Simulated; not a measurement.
# Sc2GaN: one candidate of a structure search, part 2 of 4

Aim: relax a trial structure of Sc2GaN and see where it ends.

DFT PBE, scalar-relativistic, plane waves, PAW. The steps go on from the part before.

**4. A loose first relaxation**

The input, input.yaml:

```yaml
crystal:
  lattice:
    - [3.09157279, -3.41729499, 0.0]
    - [3.09157279, 3.41729499, 0.0]
    - [0.0, 0.0, 5.0613943]
  atoms:
    - { symbol: Sc, position: [0.69988727, 0.30011273, 0.5] }
    - { symbol: Sc, position: [0.30011273, 0.69988727, 0.5] }
    - { symbol: Ga, position: [0.0, 0.0, 0.0] }
    - { symbol: "N", position: [0.0, 0.0, 0.5] }
basis:
  ecutwfc: 420
kpoints:
  mp_grid: { grid: [4, 4, 4] }
hamiltonian:
  xc: pbe
scf:
  occupations: { method: gaussian, width: 0.1 }
  lower_state_search: "off"
output:
  forces: true
  stress: true
  eigenvalues: true
relax:
  adjacent_minimum: "off"
  f_tol: 0.04
  max_steps: 70
  cell: { stress_tol: 0.4 }
```

Started as:

```sh
> dft run input.yaml --threads 1 --pin off --max-ram 2560MiB --backend cpu --events-out ev --progress --plain --runs-dir out
```

Output:

```text
Warning: RAYON_NUM_THREADS=1 ignored (pool sized by the plan → 1); use --threads N
Engine: dft, x86_64-unknown-linux-gnu
Pseudopotentials: kind: paw
Pseudopotential: Sc, paw, valence charge 11, recommended cutoff 420 eV (normal), Sc.paw
Pseudopotential: Ga, paw, valence charge 13, recommended cutoff 420 eV (normal), Ga.paw
Pseudopotential: N, paw, valence charge 5, recommended cutoff 420 eV (normal), N.paw
Functional definition: PBE
  parameter kappa = 0.804
  parameter beta = 0.06672455060314922
  exchange = pbe_x(kappa = kappa, mu = beta*pi^2/3)
  correlation = pbe_c(beta = beta)
Crystal: 4 atoms, lattice volume = 106.945 Å³
Basis set: ecut = 420 eV, 2129 PW (Γ), exchange–correlation on 64×64×72 points (8 copies of the dense FFT grid, shifted against one another)
Bands: 24, of which v1, the nominal top of the filled ones, is band 20 counted from 1 (19 counted from 0)
Symmetry: 8 space group operations
Space group: Cmmm (ITA 65), of the structure as read, at distance tolerance 4.7e-5 Å
k-points: 21 of 64
Non-local potential: Sc, projectors of the file, l = 0: 3, l = 1: 2, l = 2: 3, l = 3: 1
Non-local potential: Ga, projectors of the file, l = 0: 2, l = 1: 2, l = 2: 3, l = 3: 1
Non-local potential: N, projectors of the file, l = 0: 2, l = 1: 2, l = 2: 1
PAW form: soft (Blöchl's): semilocal exchange-correlation on the pseudo side does not see the compensation charge
PAW one-centre angular grid: Sc, 590 points (default); XC on 64 Gauss nodes
PAW one-centre angular grid: Ga, 590 points (default); XC on 64 Gauss nodes
PAW one-centre angular grid: N, 110 points (default); XC on 64 Gauss nodes
Initial density: superposition of atomic densities (neutral atoms: chi_scale 0, normalization atom), corrected by the library's trained network
Initial wavefunctions: pseudopotential atomic-orbital guess
Functional: x = pbe(κ = 0.804, μ = 0.2195149727645171), c = pbe(β = 0.06672455060314922)
SCF iter   1: F=—  HF=-8436.398294 eV  |F-HF|=—  |Δ(HF+E_count)|=         —  Δρ=6.96e-3  dr2=7.85e-2  ethr=1.77e-3  ⟨swp⟩=4.3  Hψ=2070  notcnv=0
preconditioner: auto → Kerker (q_TF=auto, 2.316 Å⁻¹)  [metal: Δε(μ)=0.023 eV  Ē_g=9.137 eV  σ=0.100 eV  W_gap=0.13  n_scr=22 (ndim 8)  ℏωp=17.6 eV  f_vac=0.000  D(μ)=2.76/eV (n_scr^D=18)]
SCF iter   2: F=—  HF=-8436.389247 eV  |F-HF|=—  |Δ(HF+E_count)|=   9.05e-3  Δρ=4.26e-3  dr2=2.82e-2  ethr=1.96e-4  ⟨swp⟩=1.6  Hψ=688  notcnv=0
SCF iter   3: F=—  HF=-8436.388720 eV  |F-HF|=—  |Δ(HF+E_count)|=   5.27e-4  Δρ=3.84e-3  dr2=2.66e-2  ethr=7.06e-5  ⟨swp⟩=2.0  Hψ=647  notcnv=0
SCF iter   4: F=—  HF=-8436.385601 eV  |F-HF|=—  |Δ(HF+E_count)|=   3.12e-3  Δρ=8.22e-4  dr2=1.46e-3  ethr=6.65e-5  ⟨swp⟩=2.0  Hψ=597  notcnv=0
SCF iter   5: F=—  HF=-8436.385489 eV  |F-HF|=—  |Δ(HF+E_count)|=   1.13e-4  Δρ=3.20e-4  dr2=2.66e-4  ethr=3.66e-6  ⟨swp⟩=2.0  Hψ=576  notcnv=0
SCF iter   6: F=—  HF=-8436.385485 eV  |F-HF|=—  |Δ(HF+E_count)|=   3.24e-6  Δρ=1.65e-4  dr2=3.91e-5  ethr=6.66e-7  ⟨swp⟩=2.0  Hψ=754  notcnv=0
SCF iter   7: F=—  HF=-8436.385525 eV  |F-HF|=—  |Δ(HF+E_count)|=   3.99e-5  Δρ=7.26e-5  dr2=8.28e-6  ethr=9.78e-8  ⟨swp⟩=2.0  Hψ=732  notcnv=0
SCF iter   8: F=—  HF=-8436.385525 eV  |F-HF|=—  |Δ(HF+E_count)|=   2.44e-7  Δρ=2.36e-5  dr2=7.21e-7  ethr=2.07e-8  ⟨swp⟩=2.0  Hψ=747  notcnv=0
SCF iter   9: F=-8436.385526 eV  HF=-8436.385526 eV  |F-HF|=1.45e-8  |Δ(HF+E_count)|=   3.18e-7  Δρ=5.52e-6  dr2=4.40e-8  ethr=2.50e-10  ⟨swp⟩=3.0  Hψ=1719  notcnv=0
SCF 1 converged in 9 iterations: F = -8436.385526 eV  dr2 = 4.40e-8
relax step   1: F+E_penalty+E_count = -8436.38552582 eV  Δ(F+E_penalty+E_count) = +0.000e0 eV  max|allowed force component| = 3.751e0 eV/Å  Δτ_max = 0.0000 Å  P = -6.444 GPa  Ω = 106.945 Å³  (9 SCF iters, dr2 threshold 1.00e-7 eV, accepted)
Crystal: 4 atoms, lattice volume = 101.522 Å³
Basis set: ecut = 420 eV, 1963 PW (Γ), exchange–correlation on 64×64×72 points (8 copies of the dense FFT grid, shifted against one another)
Initial density: handed on by an earlier stage of this run
Initial wavefunctions: those handed on with the density
SCF iter   1: F=—  HF=-8437.770813 eV  |F-HF|=—  |Δ(HF+E_count)|=         —  Δρ=3.22e-2  dr2=1.40e0  ethr=3.10e-3  ⟨swp⟩=8.7  Hψ=2648  notcnv=0
preconditioner: auto → Kerker (q_TF=auto, 2.336 Å⁻¹)  [metal: Δε(μ)=0.009 eV  Ē_g=9.736 eV  σ=0.100 eV  W_gap=0.05  n_scr=22 (ndim 8)  ℏωp=18.1 eV  f_vac=0.000  D(μ)=3.09/eV (n_scr^D=22)]
SCF iter   2: F=—  HF=-8437.548209 eV  |F-HF|=—  |Δ(HF+E_count)|=   2.23e-1  Δρ=1.44e-2  dr2=2.20e-1  ethr=3.10e-3  ⟨swp⟩=2.0  Hψ=893  notcnv=0
SCF iter   3: F=—  HF=-8437.519467 eV  |F-HF|=—  |Δ(HF+E_count)|=   2.87e-2  Δρ=6.59e-3  dr2=8.13e-2  ethr=5.50e-4  ⟨swp⟩=2.1  Hψ=701  notcnv=0
SCF iter   4: F=—  HF=-8437.506092 eV  |F-HF|=—  |Δ(HF+E_count)|=   1.34e-2  Δρ=2.00e-3  dr2=1.01e-2  ethr=2.03e-4  ⟨swp⟩=2.0  Hψ=611  notcnv=0
SCF iter   5: F=—  HF=-8437.504040 eV  |F-HF|=—  |Δ(HF+E_count)|=   2.05e-3  Δρ=1.12e-3  dr2=1.58e-3  ethr=2.53e-5  ⟨swp⟩=2.1  Hψ=806  notcnv=0
SCF iter   6: F=—  HF=-8437.503319 eV  |F-HF|=—  |Δ(HF+E_count)|=   7.21e-4  Δρ=6.02e-4  dr2=3.98e-4  ethr=3.95e-6  ⟨swp⟩=2.0  Hψ=740  notcnv=0
SCF iter   7: F=—  HF=-8437.503421 eV  |F-HF|=—  |Δ(HF+E_count)|=   1.01e-4  Δρ=1.60e-4  dr2=4.30e-5  ethr=9.95e-7  ⟨swp⟩=2.5  Hψ=760  notcnv=0
SCF iter   8: F=—  HF=-8437.503425 eV  |F-HF|=—  |Δ(HF+E_count)|=   4.79e-6  Δρ=4.84e-5  dr2=4.38e-6  ethr=1.07e-7  ⟨swp⟩=2.0  Hψ=738  notcnv=0
SCF iter   9: F=—  HF=-8437.503427 eV  |F-HF|=—  |Δ(HF+E_count)|=   1.28e-6  Δρ=1.52e-5  dr2=4.11e-7  ethr=1.09e-8  ⟨swp⟩=2.0  Hψ=559  notcnv=0
SCF iter  10: F=-8437.503427 eV  HF=-8437.503427 eV  |F-HF|=7.67e-9  |Δ(HF+E_count)|=   1.35e-7  Δρ=5.65e-6  dr2=5.98e-8  ethr=1.00e-9  ⟨swp⟩=5.9  Hψ=2248  notcnv=0
the search or the solves at the SCF's close seem to have found levels that the self-consistency loop had missed (the run counts 2). By its estimate they hold under 1e-12 electrons; where the run keeps them, the occupations were computed again with them
SCF 2 converged in 10 iterations: F = -8437.503427 eV  dr2 = 5.98e-8
relax step   2: F+E_penalty+E_count = -8437.50342673 eV  Δ(F+E_penalty+E_count) = -1.118e0 eV  max|allowed force component| = 3.759e-1 eV/Å  Δτ_max = 0.1923 Å  P = -1.939 GPa  Ω = 101.522 Å³  energy of the carried Pulay correction = +3.545e-3 eV  (10 SCF iters, dr2 threshold 4.00e-7 eV, accepted)
Crystal: 4 atoms, lattice volume = 96.275 Å³
Basis set: ecut = 420 eV, 1869 PW (Γ), exchange–correlation on 64×64×72 points (8 copies of the dense FFT grid, shifted against one another)
iter 1 solved again at ethr=3.45e-4 eV; its pass at ethr=3.10e-3 eV (dr2=1.38e-1 eV) is discarded
SCF iter   1: F=—  HF=-8437.758449 eV  |F-HF|=—  |Δ(HF+E_count)|=         —  Δρ=1.09e-2  dr2=1.38e-1  ethr=3.45e-4  ⟨swp⟩=1.1  Hψ=3496  notcnv=0
preconditioner: auto → Resta (q_TF=auto, 2.357 Å⁻¹)  ε∞=4.6  [insulator: Δε(μ)=0.113 eV  Ē_g=9.737 eV  σ=0.100 eV  W_gap=0.55  n_scr=22 (ndim 8)  ℏωp=18.5 eV  f_vac=0.000  D(μ)=2.15/eV (n_scr^D=16)  ε∞_Penn≈4.6]
SCF iter   2: F=—  HF=-8437.729902 eV  |F-HF|=—  |Δ(HF+E_count)|=   2.85e-2  Δρ=4.20e-3  dr2=1.48e-2  ethr=3.44e-4  ⟨swp⟩=2.8  Hψ=759  notcnv=0
preconditioner: auto → Kerker (q_TF=auto, 2.357 Å⁻¹)  [metal: Δε(μ)=0.048 eV  Ē_g=9.788 eV  σ=0.100 eV  W_gap=0.27  n_scr=22 (ndim 8)  ℏωp=18.5 eV  f_vac=0.000  D(μ)=2.26/eV (n_scr^D=16)]
SCF iter   3: F=—  HF=-8437.728490 eV  |F-HF|=—  |Δ(HF+E_count)|=   1.41e-3  Δρ=2.06e-3  dr2=4.60e-3  ethr=3.71e-5  ⟨swp⟩=2.0  Hψ=818  notcnv=0
SCF iter   4: F=—  HF=-8437.728051 eV  |F-HF|=—  |Δ(HF+E_count)|=   4.39e-4  Δρ=8.11e-4  dr2=9.56e-4  ethr=1.15e-5  ⟨swp⟩=2.0  Hψ=701  notcnv=0
SCF iter   5: F=—  HF=-8437.727908 eV  |F-HF|=—  |Δ(HF+E_count)|=   1.43e-4  Δρ=2.50e-4  dr2=1.05e-4  ethr=2.39e-6  ⟨swp⟩=2.1  Hψ=751  notcnv=0
SCF iter   6: F=—  HF=-8437.728010 eV  |F-HF|=—  |Δ(HF+E_count)|=   1.02e-4  Δρ=1.40e-4  dr2=2.23e-5  ethr=2.64e-7  ⟨swp⟩=2.0  Hψ=786  notcnv=0
SCF iter   7: F=—  HF=-8437.727998 eV  |F-HF|=—  |Δ(HF+E_count)|=   1.20e-5  Δρ=4.90e-5  dr2=3.14e-6  ethr=5.58e-8  ⟨swp⟩=2.4  Hψ=857  notcnv=0
SCF iter   8: F=-8437.727999 eV  HF=-8437.727999 eV  |F-HF|=5.50e-8  |Δ(HF+E_count)|=   7.01e-7  Δρ=1.23e-5  dr2=1.79e-7  ethr=1.00e-9  ⟨swp⟩=5.8  Hψ=2805  notcnv=0
SCF 3 converged in 8 iterations: F = -8437.727999 eV  dr2 = 1.79e-7
relax step   3: F+E_penalty+E_count = -8437.72799894 eV  Δ(F+E_penalty+E_count) = -2.246e-1 eV  max|allowed force component| = 9.213e-1 eV/Å  Δτ_max = 0.0574 Å  P = +0.598 GPa  Ω = 96.275 Å³  energy of the carried Pulay correction = +7.154e-3 eV  (8 SCF iters, dr2 threshold 4.00e-7 eV, accepted)
[... 14 lines left out ...]
relax step   4: F+E_penalty+E_count = -8437.94274645 eV  Δ(F+E_penalty+E_count) = -2.147e-1 eV  max|allowed force component| = 6.689e-1 eV/Å  Δτ_max = 0.0034 Å  P = +0.446 GPa  Ω = 92.401 Å³  energy of the carried Pulay correction = +9.942e-3 eV  (9 SCF iters, dr2 threshold 4.00e-7 eV, accepted)
[... 13 lines left out ...]
relax step   5: F+E_penalty+E_count = -8438.06008684 eV  Δ(F+E_penalty+E_count) = -1.173e-1 eV  max|allowed force component| = 2.277e-1 eV/Å  Δτ_max = 0.0239 Å  P = +0.616 GPa  Ω = 88.097 Å³  energy of the carried Pulay correction = +1.317e-2 eV  (8 SCF iters, dr2 threshold 4.00e-7 eV, accepted)
[... 12 lines left out ...]
relax step   6: F+E_penalty+E_count = -8438.06590964 eV  Δ(F+E_penalty+E_count) = -5.823e-3 eV  max|allowed force component| = 4.671e-2 eV/Å  Δτ_max = 0.0013 Å  P = -0.504 GPa  Ω = 88.629 Å³  energy of the carried Pulay correction = +1.276e-2 eV  (7 SCF iters, dr2 threshold 4.00e-7 eV, accepted)
[... 11 lines left out ...]
relax step   7: F+E_penalty+E_count = -8438.06824029 eV  Δ(F+E_penalty+E_count) = -2.331e-3 eV  max|allowed force component| = 2.325e-2 eV/Å  Δτ_max = 0.0057 Å  P = +0.028 GPa  Ω = 87.606 Å³  energy of the carried Pulay correction = +1.355e-2 eV  (7 SCF iters, dr2 threshold 4.00e-7 eV, accepted)
Basis set: ecut = 420 eV, 1721 PW (Γ), exchange–correlation on 64×64×60 points (8 copies of the dense FFT grid, shifted against one another)
Initial wavefunctions: pseudopotential atomic-orbital guess (no wavefunctions were taken with the density)
iter 1 solved again at ethr=1.06e-7 eV; its pass at ethr=3.10e-3 eV (dr2=4.23e-5 eV) is discarded
SCF iter   1: F=—  HF=-8438.068548 eV  |F-HF|=—  |Δ(HF+E_count)|=         —  Δρ=6.34e-4  dr2=2.41e-5  ethr=1.06e-7  ⟨swp⟩=2.9  Hψ=3188  notcnv=0
preconditioner: auto → Kerker (q_TF=auto, 2.394 Å⁻¹)  [metal: Δε(μ)=0.033 eV  Ē_g=10.045 eV  σ=0.100 eV  W_gap=0.19  n_scr=22 (ndim 8)  ℏωp=19.4 eV  f_vac=0.000  D(μ)=3.53/eV (n_scr^D=26)]
SCF iter   2: F=—  HF=-8438.069784 eV  |F-HF|=—  |Δ(HF+E_count)|=   1.24e-3  Δρ=3.46e-4  dr2=1.18e-5  ethr=6.03e-8  ⟨swp⟩=2.0  Hψ=740  notcnv=0
SCF iter   3: F=—  HF=-8438.070164 eV  |F-HF|=—  |Δ(HF+E_count)|=   3.80e-4  Δρ=7.69e-5  dr2=6.43e-7  ethr=2.96e-8  ⟨swp⟩=2.0  Hψ=726  notcnv=0
SCF iter   4: F=—  HF=-8438.070177 eV  |F-HF|=—  |Δ(HF+E_count)|=   1.27e-5  Δρ=1.33e-5  dr2=1.44e-7  ethr=1.61e-9  ⟨swp⟩=2.0  Hψ=758  notcnv=0
SCF iter   5: F=—  HF=-8438.070177 eV  |F-HF|=—  |Δ(HF+E_count)|=   3.98e-7  Δρ=5.71e-6  dr2=3.75e-8  ethr=3.59e-10  ⟨swp⟩=2.0  Hψ=753  notcnv=0
SCF iter   6: F=—  HF=-8438.070177 eV  |F-HF|=—  |Δ(HF+E_count)|=   1.42e-9  Δρ=2.97e-6  dr2=1.17e-8  ethr=9.38e-11  ⟨swp⟩=2.0  Hψ=748  notcnv=0
SCF iter   7: F=-8438.070177 eV  HF=-8438.070177 eV  |F-HF|=8.84e-9  |Δ(HF+E_count)|=  2.84e-10  Δρ=1.77e-6  dr2=2.15e-9  ethr=6.40e-12  ⟨swp⟩=2.9  Hψ=1742  notcnv=0
SCF 8 converged in 7 iterations: F = -8438.070177 eV  dr2 = 2.15e-9
relax step   8: F+E_penalty+E_count = -8438.07017713 eV  Δ(F+E_penalty+E_count) = -1.937e-3 eV  max|allowed force component| = 2.180e-2 eV/Å  Δτ_max = 0.0000 Å  P = +0.048 GPa  Ω = 87.606 Å³  stress off target by 2.78e-1 GPa  SCF on the basis re-selected at this cell (its energy is not comparable with the rows above)  (7 SCF iters)
basis re-selected at this cell: Δ(F+E_penalty+E_count) = -1.937e-3 eV, ΔP = +0.020 GPa vs the last step (what re-selecting the basis moved, of the pressure what is left beyond the Pulay correction that the steps carried, after the strain that the cell walked since its last selection, with what the two solves' SCF thresholds leave and, on support functions, any second-order correction that the steps lacked; it is no measure of the basis error at this ecutwfc). The dense FFT grid was sized anew with the basis: this SCF ran on 32×32×30 points, the steps before it on 32×32×36, so part of this shift can come from that change (see relax.cell in the input reference). This SCF's stress stands 2.78e-1 GPa from its target on what of the cell is left free (relax.cell.stress_tol is 4.00e-1 GPa) and its largest allowed force component is 2.18e-2 eV/Å (relax.f_tol is 4.00e-2 eV/Å): within both
SCF converged after 7 iterations
Free energy (F): -8438.070177 eV
Harris-Foulkes:  -8438.070177 eV  (|F-HF|=8.84e-9)
Internal energy: -8438.052527 eV  (E = F + TS)
E sigma→0 (E₀):  -8438.061352 eV
Entropy (-TS):   -0.017650 eV (-4.413 meV/atom)
Fermi energy:    7.776724 eV
--- Per-component energies (eV) ---
  E_band       = -442.070169
  E_kinetic    = 767.803646
  E_local      = -4531.517302  (includes V_loc(G=0)·N_el)
  E_nonlocal   = 639.553915
  E_hartree    = 1868.371215
  E_xc         = -336.743582
  E_vxc        = -391.193981  (∫ρ·V_xc dr)
  E_paw        = -4027.560264  (= ΣΔE_a)
  E_vpaw       = -663.460161  (= ΣTr[D̂ρ^β])
  E_aug_tail   = 0.000017  (compensation charges beyond the density's cutoff)
  E_ewald      = -2817.960171
  E_smearing   = -0.017650  (= −TS)
  E_closure    = 0.000000  (closes the sum)
  Σ components = -8438.070177   (vs F -8438.070177, Δ=0.00e0)
--- Forces (eV/Å), atoms counted from 1 ---
  atom   1  Sc     0.00000000     0.02180178     0.00000000
  atom   2  Sc     0.00000000    -0.02180178     0.00000000
  atom   3  Ga    -0.00000000     0.00000000     0.00000000
  atom   4  N     -0.00000000     0.00000000     0.00000000
  max |Σ_I F_I| component: 3.47e-18 eV/Å
--- Stress (GPa, compression-positive) ---
       -0.139392       0.000000       0.000000
        0.000000       0.278410       0.000000
        0.000000       0.000000       0.004457
  P = ⅓ Tr σ = 0.0478 GPa (0.478 kbar)
--- Band table (eV; the first three rows and the last of 21) ---
  k-point 0: bands = ["-41.8864", "-41.8023", "-20.8140", "-20.6743", "-20.6254", "-20.5009", "-20.4245", "-20.2276", "-8.3211", "-6.9994", "-6.9827", "-6.9786", "-6.9768", "-5.7648", "2.3298", "3.0684", "3.2064", "3.6699", "6.8952", "7.9518", "8.1610", "8.6892", "9.6340", "9.9049"]
  k-point 1: bands = ["-41.8858", "-41.8018", "-20.8126", "-20.6718", "-20.6249", "-20.5140", "-20.4341", "-20.2271", "-7.9694", "-7.0138", "-6.9881", "-6.9821", "-6.9771", "-6.1190", "0.6217", "3.4815", "3.8665", "5.0630", "7.1970", "7.9706", "8.0036", "8.4743", "9.5967", "9.8176"]
  k-point 2: bands = ["-41.8852", "-41.8014", "-20.8112", "-20.6692", "-20.6244", "-20.5272", "-20.4436", "-20.2266", "-7.2062", "-7.0281", "-6.9975", "-6.9775", "-6.9736", "-6.9096", "-0.1162", "3.8067", "4.0888", "6.4357", "7.1203", "7.6068", "7.6705", "8.7734", "9.4878", "9.8754"]
  k-point 20: bands = ["-41.8792", "-41.8070", "-20.8227", "-20.7470", "-20.5611", "-20.5153", "-20.4538", "-20.2205", "-7.2051", "-7.0268", "-7.0004", "-6.9741", "-6.9705", "-6.7975", "0.0255", "3.9298", "4.4774", "6.1877", "6.4391", "7.0198", "8.1099", "8.6269", "8.7253", "10.0498"]
--- Relaxed structure (7 steps of the walk, 7 accepted, 1 SCFs on fresh bases) ---
  F+E_penalty+E_count = -8438.07017713 eV   max|allowed force component| = 2.180e-2 eV/Å   (the final SCF, on the basis selected at the relaxed cell)
  cell:  # Å, volume = 87.6057 Å³
    - [2.888851518673414, -3.743022906356659, 0.0]
    - [2.888851518673414, 3.743022906356659, 0.0]
    - [0.0, 0.0, 4.0509281084795985]
  atoms:
    - { symbol: Sc, position: [0.7317934669353289, 0.268206533064671, 0.5] }
    - { symbol: Sc, position: [0.268206533064671, 0.7317934669353289, 0.5] }
    - { symbol: Ga, position: [1.2690764779256029e-19, -1.2690764779256086e-19, 0.0] }
    - { symbol: N, position: [1.2690764779256137e-19, -1.2690764779255978e-19, 0.5] }
```

It took 77 s on 1 thread of Intel Xeon at 2.50GHz (Skylake/Cascade Lake), shared host; peak memory 0.42 GiB.

Relaxation path:

| step | E - E(step 1) (eV/cell) | largest force component (eV/Å) | pressure (GPa) | volume (Å³) |
| --- | --- | --- | --- | --- |
| 1 | 0.0000 | 3.7511 | -6.44 | 106.95 |
| 2 | -1.1179 | 0.3759 | -1.94 | 101.52 |
| 3 | -1.3425 | 0.9213 | 0.60 | 96.28 |
| 4 | -1.5572 | 0.6689 | 0.45 | 92.40 |
| 5 | -1.6746 | 0.2277 | 0.62 | 88.10 |
| 6 | -1.6804 | 0.0467 | -0.50 | 88.63 |
| 7 | -1.6827 | 0.0233 | 0.03 | 87.61 |
| 8 | -1.6847 | 0.0218 | 0.05 | 87.61 |

Step 1 is the start. Step 8 repeats the geometry before it on a plane-wave basis chosen anew for that cell, so its energy need not be comparable with the rows above.

Lengths and angles in the start's conventional setting:

|  | before | after | change |
| --- | --- | --- | --- |
| a (Å) | 6.183 | 5.778 | -6.6 % |
| b (Å) | 6.835 | 7.486 | +9.5 % |
| c (Å) | 5.061 | 4.051 | -20.0 % |
| volume (Å³/atom) | 26.74 | 21.90 | -18.1 % |
| shortest distance (Å) | 2.051 | 2.008 | -2.1 % |
| space group (0.01 Å) | Cmmm | Cmmm | same |

Forces and stress were held to the start's 8 operations: a distortion of lower symmetry was not tested.

**5. Spin check on a coarse mesh**

The input, input.yaml:

```yaml
crystal:
  lattice:
    - [2.8888515187, -3.7430229064, 0.0]
    - [2.8888515187, 3.7430229064, 0.0]
    - [0.0, 0.0, 4.0509281085]
  atoms:
    - { symbol: Sc, position: [0.7317934669, 0.2682065331, 0.5] }
    - { symbol: Sc, position: [0.2682065331, 0.7317934669, 0.5] }
    - { symbol: Ga, position: [0.0, 0.0, 0.0] }
    - { symbol: "N", position: [0.0, 0.0, 0.5], spin: 1.0 }
basis:
  ecutwfc: 420
kpoints:
  mp_grid: { grid: [4, 4, 4] }
hamiltonian:
  xc: pbe
scf:
  occupations: { method: gaussian, width: 0.1 }
  lower_state_search: "off"
output:
  forces: true
  stress: true
  eigenvalues: true
  populations: true
magnetization:
  spin_polarized: true
```

Started as:

```sh
> dft run input.yaml --threads 1 --pin off --max-ram 2560MiB --backend cpu --events-out ev --progress --plain --runs-dir out
```

Output, cut to the lines that bear on the results:

```text
[...]
SCF converged after 23 iterations
Magnetization: -0.0000 μB (20.0000 up, 20.0000 down)
Absolute magnetization: 0.0000 μB (∫|ρ↑−ρ↓|, with the PAW one-centre terms)
Spin contamination: 0.0000 ħ² per cell (⟨S²⟩ above its minimum at these occupations)
[...]
        0.000000       0.278243       0.000000
        0.000000       0.000000       0.004493
  P = ⅓ Tr σ = 0.0478 GPa (0.478 kbar)
--- Band table (eV; the first three rows and the last of 42) ---
[... band rows left out ...]
[...]
--- Löwdin populations: 4 sites ---
  site symbol       q [e]    m [muB]
     0     Sc     10.3794    -0.0000
     1     Sc     10.3794    -0.0000
     2     Ga     13.4326    -0.0000
     3      N      5.6364    -0.0000
  spilling = 0.004304 (of n_electrons = 40.000000)
```

Wall time 32 s (1 thread of Intel Xeon at 2.50GHz (Skylake/Cascade Lake), shared host); peak memory 0.43 GiB.

Per atom:

```
atom  Löwdin electrons
 Sc1             10.38
 Sc2             10.38
 Ga3             13.43
  N4              5.64
```

The Löwdin counts miss 0.17 of the 40 electrons, which the atomic orbitals do not span, so they are no charges.

The same cell is solved with trial moments on N. The largest site moment that stays is 0.00 μB and the cell's total 0.00 μB. The workflow keeps spin only above 0.25 μB on a site, so the next run goes without spin.

(Continued in part 3 of 4.)
